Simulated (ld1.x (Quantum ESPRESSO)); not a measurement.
**Au: generating and testing a TM potential**

Do these settings give a usable potential? It is generated, then checked for transferability, scattering, ghosts and hardness.

The numbers are computed with ld1.x (Quantum ESPRESSO) 7.5 (LDA (PW92), scalar-relativistic, spin-unpolarised reference atom).

## (1) Settings

The settings as typed:

```json
{"element": "gold (Au, Z = 79)", "type": "norm-conserving Troullier–Martins (Kleinman–Bylander form)", "frozen core": "[Kr] 4d10 4f14", "valence charge": "19", "reference configuration": "5s2 5p6 5d10 6s0 6p0 (charge +1)", "partial waves": "5p (bound): rc 1.40 bohr; 5d (bound): rc 1.45 bohr; 5s (bound): rc 1.05 bohr", "local potential": "the s channel", "core correction": "not asked for"}
```

The nodes and maxima of the atom's own shells, from an earlier all-electron run, set the scale for the radii.

All-electron outer shells of the reference configuration (LDA (PW92), scalar-relativistic, ld1.x):

```json
{"shell": "4d", "level (eV)": "-334.39", "outermost node (bohr)": "0.20", "outermost maximum (bohr)": "0.41"}
{"shell": "5s", "level (eV)": "-117.35", "outermost node (bohr)": "0.48", "outermost maximum (bohr)": "0.84"}
{"shell": "4f", "level (eV)": "-90.11", "outermost node (bohr)": "–", "outermost maximum (bohr)": "0.37"}
{"shell": "5p", "level (eV)": "-68.67", "outermost node (bohr)": "0.52", "outermost maximum (bohr)": "0.96"}
{"shell": "5d", "level (eV)": "-15.62", "outermost node (bohr)": "0.56", "outermost maximum (bohr)": "1.21"}
{"shell": "6s", "level (eV)": "-13.60", "outermost node (bohr)": "1.11", "outermost maximum (bohr)": "2.24"}
{"shell": "6p", "level (eV)": "-6.88", "outermost node (bohr)": "1.31", "outermost maximum (bohr)": "2.98"}
```

## (2) Generation

Au.in reads:

```
 &input
   title='Au', zed=79., rel=1, dft='PW', iswitch=3,
   config='[Xe] 4f14 5d10 6s0 6p0',
   nld=3, rlderiv=1.60, eminld=-11.0, emaxld=5.0, deld=0.04
 /
 &inputp
   pseudotype=2, tm=.true., lloc=0,
   nlcc=.false.,
   file_pseudopw='Au.UPF', file_wfcaegen='ae.wfc', file_wfcncgen='nc.wfc', file_beta='beta', file_chi='chi'
 /
3
5P  2  1   6.00   0.00  1.40  1.40  0.0
5D  3  2  10.00   0.00  1.45  1.45  0.0
5S  1  0   2.00   0.00  1.05  1.05  0.0
 &test
   configts(1)='5s2 5p6 5d10 6s0 6p0'
 /
```

Command:

```console
$ ld1.x < Au.in > Au.out
```

What the program wrote to Au.out (without the banner and most projector matrices):

```text
     Program LD1 v.7.5
     --------------------------- All-electron run ----------------------------

     Au
     scalar relativistic calculation

     atomic number is 79.00
     dft =PW   lsd =0 sic =0 latt =0  beta=0.20 tr2=1.0E-14
     Exchange-correlation= PW
                           (   1   4   0   0   0   0   0)
     mesh =1279 r(mesh) = 100.03820 a.u. xmin = -7.00 dx = 0.01250
     1 Ry =  13.60569312 eV, c = 137.03599908

     n l     nl                  e(Ry)          e(Ha)          e(eV)
     1 0     1S 1( 2.00)     -5933.7075     -2966.8538    -80732.2035
     2 0     2S 1( 2.00)     -1047.5396      -523.7698    -14252.5029
     2 1     2P 1( 6.00)      -905.9360      -452.9680    -12325.8871
     3 0     3S 1( 2.00)      -247.6996      -123.8498     -3370.1250
     3 1     3P 1( 6.00)      -206.6387      -103.3193     -2811.4625
     4 0     4S 1( 2.00)       -54.2054       -27.1027      -737.5019
     4 1     4P 1( 6.00)       -40.7389       -20.3695      -554.2815
     3 2     3D 1(10.00)      -162.7321       -81.3660     -2214.0828
     5 0     5S 1( 2.00)        -8.6249        -4.3124      -117.3475
     5 1     5P 1( 6.00)        -5.0474        -2.5237       -68.6733
     4 2     4D 1(10.00)       -24.5774       -12.2887      -334.3924
     4 3     4F 1(14.00)        -6.6230        -3.3115       -90.1109
     5 2     5D 1(10.00)        -1.1480        -0.5740       -15.6199
     6 0     6S 1( 0.00)        -0.9993        -0.4996       -13.5958
     6 1     6P 1( 0.00)        -0.5059        -0.2529        -6.8827

     final scf error:  8.5E-15 reached in  29 iterations

     Etot =  -38002.008095 Ry,  -19001.004048 Ha, -517043.660203 eV

     Ekin =   42519.941539 Ry,   21259.970769 Ha,  578513.276187 eV
     Encl =  -94540.106891 Ry,  -47270.053445 Ha,-1286283.682172 eV
     Eh   =   14721.332701 Ry,    7360.666351 Ha,  200293.935093 eV
     Exc  =    -703.175445 Ry,    -351.587722 Ha,   -9567.189310 eV

     normalization and overlap integrals

     s(1S/1S) =  1.000000  <r> =   0.0169  <r2> =    0.0004  r(max) =   0.0104
     s(2S/2S) =  1.000000  <r> =   0.0712  <r2> =    0.0060  r(max) =   0.0604
     s(2P/2P) =  1.000000  <r> =   0.0643  <r2> =    0.0050  r(max) =   0.0501
     s(3S/3S) =  1.000000  <r> =   0.1840  <r2> =    0.0387  r(max) =   0.1704
     s(3P/3P) =  1.000000  <r> =   0.1852  <r2> =    0.0398  r(max) =   0.1683
     s(4S/4S) =  1.000000  <r> =   0.4073  <r2> =    0.1872  r(max) =   0.3841
     s(4P/4P) =  1.000000  <r> =   0.4339  <r2> =    0.2140  r(max) =   0.4038
     s(3D/3D) =  1.000000  <r> =   0.1677  <r2> =    0.0329  r(max) =   0.1378
     s(5S/5S) =  1.000000  <r> =   0.9261  <r2> =    0.9630  r(max) =   0.8441
     s(5P/5P) =  1.000000  <r> =   1.0725  <r2> =    1.3027  r(max) =   0.9565
     s(4D/4D) =  1.000000  <r> =   0.4586  <r2> =    0.2431  r(max) =   0.4088
     s(4F/4F) =  1.000000  <r> =   0.4988  <r2> =    0.3017  r(max) =   0.3746
     s(5D/5D) =  1.000000  <r> =   1.5766  <r2> =    2.9625  r(max) =   1.2129
     s(6S/6S) =  1.000000  <r> =   2.6141  <r2> =    7.7347  r(max) =   2.2379
     s(6P/6P) =  1.000000  <r> =   3.5573  <r2> =   14.4503  r(max) =   2.9834

     ------------------------ End of All-electron run ------------------------

     --------------------- Generating NC pseudopotential ---------------------

      Generating local pot.: lloc=0, matching radius rcloc =   1.0500

      Wfc   5P  rcut= 1.392  Using Troullier-Martins method

      Wfc   5D  rcut= 1.463  Using Troullier-Martins method

     ------------------- End of pseudopotential generation -------------------

     [... the all-electron block is printed once more ...]


     Computing logarithmic derivative in   1.60692
     Computing logarithmic derivative in   1.60692
     Computing the partial wave expansion
       no projector for channel:   0
     R is outside the sphere for l=    1 j= 0.00
     R is outside the sphere for l=    2 j= 0.00

     ---------------------- Testing the pseudopotential ----------------------

     Au
     scalar relativistic calculation

     atomic number is 79.00   valence charge is 19.00
     dft =PW   lsd =0 sic =0 latt =0  beta=0.20 tr2=1.0E-14
     mesh =1279 r(mesh) = 100.03820 xmin = -7.00 dx = 0.01250

     n l     nl             e AE (Ry)        e PS (Ry)    De AE-PS (Ry)
     1 0     5S   1( 2.00)       -8.62488       -8.62501        0.00013
     2 1     5P   1( 6.00)       -5.04739       -5.04742        0.00002
     3 2     5D   1(10.00)       -1.14804       -1.14804        0.00000
     2 0     6S   1( 0.00)       -0.99927       -1.01578        0.01651  !
     3 1     6P   1( 0.00)       -0.50587       -0.50966        0.00380

     eps = 2.8E-15  iter = 13

     Etot =  -38002.008095 Ry,  -19001.004048 Ha, -517043.660203 eV
     Etotps =  -272.152905 Ry,    -136.076452 Ha,   -3702.828907 eV

     Ekin =      86.696706 Ry,      43.348353 Ha,    1179.568773 eV
     Encl =    -562.459473 Ry,    -281.229737 Ha,   -7652.650988 eV
     Ehrt =     220.840301 Ry,     110.420150 Ha,    3004.685364 eV
     Ecxc =     -24.594687 Ry,     -12.297343 Ha,    -334.627762 eV
     Epseu=       7.364249 Ry,       3.682124 Ha,     100.195707 eV

     ---------------------- End of pseudopotential test ----------------------
```

It took 2.7 s on 1 thread, shared host. This counts the later configuration tests of the new file too.

Partial waves on a coarse radial grid (AE all-electron, PS pseudo):

```
r (bohr)    5p AE   5p PS    5s AE   5s PS
   0.072  -0.0087  0.0121  -0.1094  0.0453
   0.145   0.4049  0.0488   0.4701  0.0964
   0.217  -0.0542  0.1081  -0.1068  0.1577
   0.290  -0.5147  0.1898  -0.6341  0.2374
   0.362  -0.6016  0.2895  -0.6398  0.3400
   0.435  -0.3888  0.4063  -0.2839  0.4733
   0.507  -0.0430  0.5325   0.1827  0.6337
   0.580   0.3224  0.6654   0.6152  0.8154
   0.652   0.6316  0.7936   0.9344  0.9918
   0.725   0.8674  0.9114   1.1370  1.1377
   0.798   1.0227  1.0076   1.2323  1.2241
   0.870   1.1066  1.0733   1.2451  1.2415
   0.942   1.1353  1.1054   1.2015  1.2009
   1.015   1.1218  1.1031   1.1205  1.1205
   1.088   1.0784  1.0697   1.0191  1.0191
   1.160   1.0164  1.0136   0.9110  0.9110
   1.232   0.9434  0.9428   0.8027  0.8027
   1.305   0.8639  0.8639   0.6978  0.6978
   1.378   0.7833  0.7833   0.6009  0.6009
   1.450   0.7057  0.7057   0.5147  0.5147
   1.522   0.6317  0.6317   0.4381  0.4381
   1.595   0.5616  0.5616   0.3701  0.3701
   1.668   0.4970  0.4970   0.3114  0.3114
   1.740   0.4390  0.4390   0.2616  0.2616
   1.812   0.3865  0.3865   0.2191  0.2191
   1.885   0.3388  0.3388   0.1826  0.1826
```

(Continued in part 2 of 2.)
